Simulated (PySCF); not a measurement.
# C₄H₆FO₃S−: a tour of settings, part 2 of 2

PySCF 2.14.0. Atoms count from 0. Earlier steps stand in the parts before.

### Step 6. J couplings: PBE0/pcSseg-0

The job: settings as JSON, then the geometry in Å.

```
{"job": {"kind": "j", "xc": "PBE0", "basis": "pcSseg-0"}, "charge": -1, "multiplicity": 1}
O      0.869737    -1.097234    -2.321013
S      1.186253    -0.008819    -1.396977
O      0.478878     1.228191    -1.702597
O      2.610429     0.144466    -1.142170
C      0.454311    -0.653318     0.185139
C     -1.046939    -0.703654    -0.062512
C     -1.152820     0.664440     0.630128
C      0.225387     0.409342     1.238147
F      1.085832     1.480960     1.286160
H      1.010926    -1.550368     0.434523
H     -1.571407    -1.502203     0.467529
H     -1.294445    -0.723476    -1.121234
H     -1.982038     0.834193     1.318033
H     -1.072767     1.461951    -0.104793
H      0.194249     0.023519     2.269726
```

Level: PBE0/pcSseg-0 indirect spin-spin coupling, non-relativistic, gas phase.

Log:

```text
coarse grid: 14032 points
cycle   1  E = -876.9588837727  dE =  2.430e+00  |g| = 1.392e+00  |ddm| = 5.271e+00
cycle   2  E = -876.4495037087  dE =  5.094e-01  |g| = 2.145e+00  |ddm| = 8.209e+00
cycle   3  E = -877.3293734661  dE = -8.799e-01  |g| = 2.211e-01  |ddm| = 5.604e+00
cycle   4  E = -877.3411700265  dE = -1.180e-02  |g| = 7.224e-02  |ddm| = 5.658e-01
cycle   5  E = -877.3423684663  dE = -1.198e-03  |g| = 1.756e-02  |ddm| = 1.250e-01
cycle   6  E = -877.3424174605  dE = -4.899e-05  |g| = 7.050e-03  |ddm| = 3.146e-02
cycle   7  E = -877.3424261353  dE = -8.675e-06  |g| = 2.169e-03  |ddm| = 1.583e-02
final grid: 134040 points
cycle   8  E = -877.2830584855  dE = -3.414e-05  |g| = 7.539e-03  |ddm| = 5.551e-02
cycle   9  E = -877.2830417037  dE =  1.678e-05  |g| = 1.188e-02  |ddm| = 2.908e-02
cycle  10  E = -877.2830709253  dE = -2.922e-05  |g| = 1.664e-03  |ddm| = 1.822e-02
cycle  11  E = -877.2830714635  dE = -5.383e-07  |g| = 3.279e-04  |ddm| = 2.723e-03
cycle  12  E = -877.2830714822  dE = -1.865e-08  |g| = 1.406e-04  |ddm| = 1.040e-03
cycle  13  E = -877.2830714856  dE = -3.463e-09  |g| = 3.154e-05  |ddm| = 2.632e-04
cycle  14  E = -877.2830714858  dE = -1.537e-10  |g| = 8.975e-06  |ddm| = 5.693e-05
converged SCF energy = -877.2830714858

Indirect spin-spin couplings (Hz)
  i      j    bonds     total        FC       PSO       DSO        SD
  0 O    8 F    4     -1.232    -1.604    -0.049     0.224     0.197
  0 O    9 H    3      0.060     0.160    -0.041    -0.058         -
  0 O   14 H    4     -0.325    -0.471    -0.059     0.206         -
  1 S    8 F    3     -1.064    -0.630    -0.462     0.071    -0.043
  1 S    9 H    2     -0.817    -0.896    -0.017     0.096         -
  1 S   10 H    3      4.431     4.477     0.013    -0.060         -
  1 S   11 H    3      4.219     4.183    -0.109     0.145         -
  1 S   12 H    4     -0.494    -0.445     0.030    -0.080         -
  1 S   13 H    4     -0.435    -0.473    -0.037     0.075         -
  1 S   14 H    3      3.318     3.363     0.023    -0.068         -
  2 O    8 F    4     -4.271    -2.175    -1.722    -0.114    -0.261
  2 O    9 H    3      0.111    -0.322     0.103     0.330         -
  2 O   10 H    4     -0.218    -0.288    -0.107     0.177         -
  2 O   11 H    4     -0.513    -0.306     0.006    -0.214         -
  2 O   12 H    5     -0.483    -0.522    -0.049     0.088         -
  2 O   13 H    5      1.441     1.724     0.187    -0.470         -
  2 O   14 H    4     -0.437    -0.536    -0.096     0.196         -
  3 O    8 F    4     -2.627    -1.322    -0.981    -0.100    -0.225
  3 O    9 H    3      0.177     0.304    -0.059    -0.067         -
  3 O   10 H    4     -0.227    -0.384    -0.069     0.225         -
  3 O   11 H    4      0.312    -0.083     0.100     0.295         -
  3 O   14 H    4     -0.244    -0.311    -0.051     0.119         -
  4 C    8 F    2     63.006    55.063     4.721     0.166     3.056
  4 C    9 H    1    168.471   165.904     1.040     1.528         -
  4 C   10 H    2     -6.466    -6.795     0.257     0.072         -
  4 C   11 H    2     -7.947    -8.352     0.219     0.186         -
  4 C   12 H    3     10.063    10.322     0.080    -0.339         -
  4 C   13 H    3      1.495     1.504    -0.115     0.106         -
  4 C   14 H    2     -4.208    -4.460     0.123     0.129         -
  5 C    8 F    3     19.177    22.085    -2.854    -0.247     0.194
  5 C    9 H    2     -4.686    -4.855     0.223    -0.054         -
  5 C   10 H    1    140.988   138.422     1.439     1.127         -
  5 C   11 H    1    152.973   150.802     0.930     1.241         -
  5 C   12 H    2     -4.523    -4.720     0.307    -0.111         -
  5 C   13 H    2     -8.709    -9.094     0.282     0.103         -
  5 C   14 H    3      0.616     0.606     0.077    -0.067         -
  6 C    8 F    2     61.021    52.918     5.027     0.066     3.010
  6 C    9 H    3     10.078    10.337     0.141    -0.400         -
  6 C   10 H    2     -6.463    -6.684     0.268    -0.047         -
  6 C   11 H    2     -6.058    -6.330     0.273    -0.001         -
  6 C   12 H    1    139.181   136.605     1.494     1.081         -
  6 C   13 H    1    148.209   146.089     0.880     1.239         -
  6 C   14 H    2     -4.367    -4.451     0.093    -0.008         -
  7 C    8 F    1   -337.326  -381.511    23.797     1.216    19.172
  7 C    9 H    2     -5.411    -5.505     0.008     0.086         -
  7 C   10 H    3      0.989     0.917     0.068     0.004         -
  7 C   11 H    3     13.551    13.776     0.049    -0.274         -
  7 C   12 H    2     -6.042    -6.097     0.033     0.022         -
  7 C   13 H    2    -10.768   -11.180     0.181     0.230         -
  7 C   14 H    1    160.350   158.556     0.304     1.489         -
  8 F    9 H    3      2.525     0.217     2.753    -0.682     0.238
  8 F   10 H    4      0.592     1.766     0.090    -1.409     0.145
  8 F   11 H    4      1.840     2.811     0.483    -1.211    -0.244
  8 F   12 H    3      3.340     1.332     2.692    -0.839     0.155
  8 F   13 H    3     17.723    16.091     1.561     0.845    -0.775
  8 F   14 H    2     68.900    65.921     7.153    -0.169    -4.005
  9 H   10 H    3      5.614     5.416    -0.018     0.217         -
  9 H   11 H    3      0.809     1.364     0.571    -1.127         -
  9 H   12 H    4      1.593     2.474     0.789    -1.670         -
  9 H   13 H    4     -1.963    -0.830     0.866    -1.999         -
  9 H   14 H    3      5.426     5.053    -0.083     0.456         -
 10 H   11 H    2    -11.653   -11.017     0.951    -1.588         -
 10 H   12 H    3      5.734     5.659    -0.047     0.121         -
 10 H   13 H    3      4.969     6.189     0.928    -2.148         -
 11 H   12 H    3      0.916     1.701     0.635    -1.420         -
 11 H   13 H    3      8.454     7.778    -0.341     1.017         -
 11 H   14 H    4     -2.106    -1.099     0.909    -1.915         -
 12 H   13 H    2    -11.758   -11.002     0.967    -1.723         -
 12 H   14 H    3      5.862     5.652    -0.097     0.307         -
 13 H   14 H    3      4.286     5.526     0.943    -2.183         -
```

Wall time 12 s (1 thread of Arm Neoverse V1, shared host); peak memory 0.66 GiB.

This basis has no tight s functions, so the Fermi-contact terms are rough.

Beyond four bonds or across contacts, the largest of 1 Hz or more: O2–H13 1.4 Hz.

A choice of the couplings up to four bonds, sorted by the number of bonds; isotopes 13C, 19F, 1H, 17O, 33S:

```csv
pair,bonds,J (Hz),Fermi contact (Hz),dihedral (°)
C7–F8,1,-337.3,-381.5,–
C4–H9,1,168.5,165.9,–
C7–H14,1,160.3,158.6,–
C5–H11,1,153.0,150.8,–
C6–H13,1,148.2,146.1,–
C5–H10,1,141.0,138.4,–
C6–H12,1,139.2,136.6,–
F8–H14,2,68.9,65.9,–
C4–F8,2,63.0,55.1,–
C6–F8,2,61.0,52.9,–
H12–H13,2,-11.8,-11.0,–
H10–H11,2,-11.7,-11.0,–
C7–H13,2,-10.8,-11.2,–
C5–H13,2,-8.7,-9.1,–
C4–H11,2,-7.9,-8.4,–
C4–H10,2,-6.5,-6.8,–
C5–F8,3,19.2,22.1,–
F8–H13,3,17.7,16.1,29
C7–H11,3,13.6,13.8,–
C6–H9,3,10.1,10.3,–
C4–H12,3,10.1,10.3,–
H11–H13,3,8.5,7.8,-23
H12–H14,3,5.9,5.7,23
H10–H12,3,5.7,5.7,-22
H9–H10,3,5.6,5.4,28
O2–F8,4,-4.3,-2.2,–
O3–F8,4,-2.6,-1.3,–
H11–H14,4,-2.1,-1.1,–
H9–H13,4,-2.0,-0.8,–
F8–H11,4,1.8,2.8,–
H9–H12,4,1.6,2.5,–
O0–F8,4,-1.2,-1.6,–
```

The spin-dipole term was solved for some atoms only; pairs without it lack that part.

The response was solved for the nuclei of F, H alone, so couplings that need other nuclei can be missing.

Quadrupole couplings from the field gradients of the same density:

```csv
atom,isotope,eQq/h (MHz),η
O3,17O,-12.1,0.04
O0,17O,-11.8,0.08
O2,17O,-11.7,0.13
S1,33S,-9.741,0.13
```

Joined with the shifts from before (PBE0/pcSseg-1, unscaled), the couplings predict the line list below for 400 MHz.

¹H NMR δ 4.89 (m, 1H), 4.08 (m, 1H), 2.81 (tdt, J = 5.5, 2.5, 1.8 Hz, 1H), 2.52 (m, 1H), 1.66 (m, 1H), 1.03 (dq, J = 11.7, 5.4 Hz, 1H).

### Step 7. Side by side: NMR shifts

Shifts (ppm) of some atoms, chosen among heavy atoms and hydrogens apart, with basis size and wall time:

```csv
run,C4,H9,H11,O0,O3,O2,F8,functions,time
PBE0/pcSseg-1,66.2,2.81,2.52,227.9,222.7,215.7,-192.2,190,28 s
B97-2/pcSseg-1,65.6,2.82,2.54,221.9,217.1,210.2,-190.8,190,26 s
```

### Step 8. Results

This closing draws on all 2 parts.

| quantity | value |
| --- | --- |
| ¹³C shifts against TMS (PBE0/pcSseg-1) | 88.7, 66.2, 32.8, 17.9 ppm |
| ¹H shifts against TMS (PBE0/pcSseg-1) | 4.89, 4.08, 2.81, 2.52, 1.66, 1.03 ppm |
| ¹⁷O shifts against H2O (PBE0/pcSseg-1) | 227.9, 222.7, 215.7 ppm |
| ³³S shifts against CS2 (PBE0/pcSseg-1) | 320 ppm |
| ¹⁹F shifts against CFCl3 (PBE0/pcSseg-1) | -192.2 ppm |
| lowest singlet (PBE0/def2-SVPD) | 5.40 eV (230 nm), f = 0.000 |
| brightest single state of those computed | state 3, 6.09 eV, f = 0.017 |
| lowest triplet | 5.39 eV |
| largest coupling of the table (PBE0/pcSseg-0) | ¹J(C,F) C7–F8, -337.3 Hz |
| range of the shift of O0 | 221.9 to 227.9 ppm |
| property runs in this session | 5, of which 0 failed and 1 gave unsound results |

In words: Single values in the summary come from the first sound run of each kind (PBE0/pcSseg-1; PBE0/def2-SVPD; PBE0/pcSseg-0), which need not be the best level. H14 (hydrogen on an sp3 CH bonded to F) lies farthest downfield among hydrogen, at 4.89 ppm; its carbon carries F, an electronegative neighbour. At PBE0/pcSseg-1: The widest tensor belongs to S1: span 222 ppm, with a paramagnetic part of -865 ppm. The first singlet state (HOMO→LUMO 0.98) lies at 5.40 eV and is dark; of the 6 states computed, the strongest absorption comes from state 3 at 6.09 eV. The lowest triplet lies 0.01 eV below the lowest singlet (triplets in Tamm-Dancoff, singlets in full TDDFT). The lowest singlet lies above −ε(HOMO); no detachment energy was computed, so the anion's states may not be bound. In the run at PBE0/pcSseg-0, the largest coupling of the table is C7–F8, -337.3 Hz, of which the Fermi-contact term gives -381.5 Hz. Couplings across rotatable bonds belong to this one conformer; where others are populated, the observed values are averages. Among the atoms with a shift in every run: In ppm, O0 moves most: its shift spreads over 5.9 ppm, from 221.9 (B97-2/pcSseg-1) to 227.9 (PBE0/pcSseg-1). Part of that comes from the computed reference. Couplings from bases without tight functions are rough.
